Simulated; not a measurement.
What does this script print? It uses an electronic-structure code, Python API.

`run_ip.py`:
```python
"""Vertical ionisation energy and electron affinity of BClH5NSi2."""

import dft as az


def energy(molecule, charge=0, unpaired=0):
    calc = molecule.calculation().basis(gaussian="def2-SVPD").functional("b3lyp")
    if charge:
        calc = calc.charge(charge)
    if unpaired:
        calc = calc.spin("collinear", total=unpaired)
    report = calc.run(threads=1).report
    if report["published_state_doubts"]:
        print("  doubts:", report["published_state_doubts"])
    return report["free_energy_ev"]

GEOMETRY = """
B    -0.79830    1.06000    0.78310
N     0.51180    0.42560    0.62700
Si    0.26940   -1.35070    0.44260
Si    0.92530    0.12040   -1.11830
Cl   -0.72690    0.49580   -2.46220
H    -0.89600    2.25650    1.08930
H    -1.83510    0.55200    0.52200
H    -1.06610   -1.76830    0.47040
H     1.42630   -2.06790    1.10690
H     2.27270    0.22550   -1.45780
"""

mol = az.Crystal.molecule()
for line in GEOMETRY.strip().splitlines():
    symbol, *xyz = line.split()
    mol = mol.atom(symbol, [float(v) for v in xyz])

# total-energy differences at one geometry
parent = energy(mol, 0, 0)
cation = energy(mol, 1, 1)
print(f"E(N)   = {parent:.5f} eV")
print(f"E(N-1) = {cation:.5f} eV  (1 unpaired)")
print(f"vertical ionisation energy {cation - parent:.3f} eV")
anion = energy(mol, -1, 1)
print(f"E(N+1) = {anion:.5f} eV  (1 unpaired)")
print(f"vertical electron affinity {parent - anion:.3f} eV" + ("" if anion < parent else " (unbound in this basis)"))
print(f"fundamental gap IP - EA = {cation + anion - 2 * parent:.3f} eV")
```

```console
$ python run_ip.py
E(N)   = -30517.05861 eV
E(N-1) = -30508.82183 eV  (1 unpaired)
vertical ionisation energy 8.237 eV
E(N+1) = -30517.05795 eV  (1 unpaired)
vertical electron affinity -0.001 eV (unbound in this basis)
fundamental gap IP - EA = 8.237 eV
```

At this unrelaxed geometry removing an electron costs 8.24 eV and an added one is unbound in this basis (by 0.00 eV).

Notes:
- The settings weren't tested for convergence.
- The geometry is a force-field or estimated start, not a minimum of this method, and the basis set is short of its limit. All parts are taken at fixed geometry, without zero-point energy. At an unrelaxed start these energies can be a whole eV from those at the minimum, and a small affinity can change sign.
- b3lyp holds the VWN-RPA fit, as in Gaussian; the form of ORCA and Turbomole is b3lyp5.
- A negative electron affinity means that the anion is unbound here; its size hangs on the basis and tends to about zero as the basis grows, and so does its part in any gap built on it.
- Wall time of the script: 63 s on 1 thread of Arm Neoverse V1 (shared host), peak memory 0.65 GiB.
